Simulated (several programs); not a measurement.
## What each method gives for PbS (honeycomb monolayer)

PbS (honeycomb monolayer), relaxed with r2SCAN in the unnamed code, was computed with several methods. In-plane lattice: a = 3.898 Å, b = 3.898 Å, γ = 120.0°; thickness between the outer nuclei 1.44 Å. Around Pb lie 3 S at 2.67 Å; around S lie 3 Pb at 2.67 Å. The structure was generated, not taken from experiment, and needn't be the ground state; spin polarisation is off.

```yaml
crystal:
  lattice:
    - [3.89774, 0.00000, 0.00000]
    - [-1.94887, 3.37554, 0.00000]
    - [0.00000, 0.00000, 26.66738]
  atoms:
    - { symbol: Pb, position: [0.33333, 0.66667, 0.28051] }
    - { symbol: S, position: [0.66667, 0.33333, 0.33447] }
```
Periodic in the plane only; c spans the vacuum.

Gaps and times are for a single point on this cell. Times are rough, from shared hosts (AMD EPYC 7R13 Processor; Arm Neoverse V1; NVIDIA H100 80GB HBM3), and each method has its own mesh and cell size. PM6 (MOPAC), PM7 (MOPAC), GFN1-xTB (tblite), GFN2-xTB (tblite) treat a cluster of cells at its zone centre, which samples few k points: where these miss a band edge, the gap comes out too large for that reason alone. Gaps from k meshes are read at a limited set of points (mesh, symmetry points, PBE's band edges), so each method's own least gap may be somewhat smaller. xTB and the PM methods were fitted mostly to molecules, and can miss a solid's gap by electronvolts. Minimal bases can be far off for gaps. Times of the plane-wave ladder aren't listed, since it ran on unlike processors and cards. GLLB-SC's gap includes the derivative discontinuity. d marks a direct gap, i an indirect one (no mark: not told apart), a dash a value that wasn't computed or didn't pass its checks.

```csv
method,kind,gap (eV),atoms computed,processor time
PM7 (MOPAC),semi-empirical,6.28,cluster,–
PM6 (MOPAC),semi-empirical,5.29,cluster,–
GFN1-xTB (tblite),tight binding,2.98,cluster,–
GFN2-xTB (tblite),tight binding,2.40,cluster,–
light PBE (260 eV and a coarse mesh),light plane-wave,2.16 i,2,3.5 s
PBE/single zeta (GPAW),small basis,1.91 i,2,–
LDA,semilocal,2.05 i,2,–
PBE,semilocal,2.17 i,2,–
PBE+SOC,semilocal,2.05 i,2,–
r2SCAN,semilocal,2.57 i,2,–
r2SCAN0,hybrid,3.85 i,2,–
HSE06+SOC,hybrid,2.79 i,2,–
HSE06,hybrid,2.90 i,2,–
LC-ωPBE,hybrid,7.36 i,2,–
GLLB-SC (GPAW),model potential,4.01,2,–
PBE0,hybrid,3.59 i,2,–
```

Against HSE06 (2.90 eV) and with closed or daggered gaps left aside, the nearest gap at the points sampled is that of GFN1-xTB (tblite) (+0.08 eV) and the farthest that of LC-ωPBE (+4.46 eV). HSE06 is only a yardstick of convenience, and nearness to it can be luck.

Only the rows marked +SOC include spin-orbit coupling.
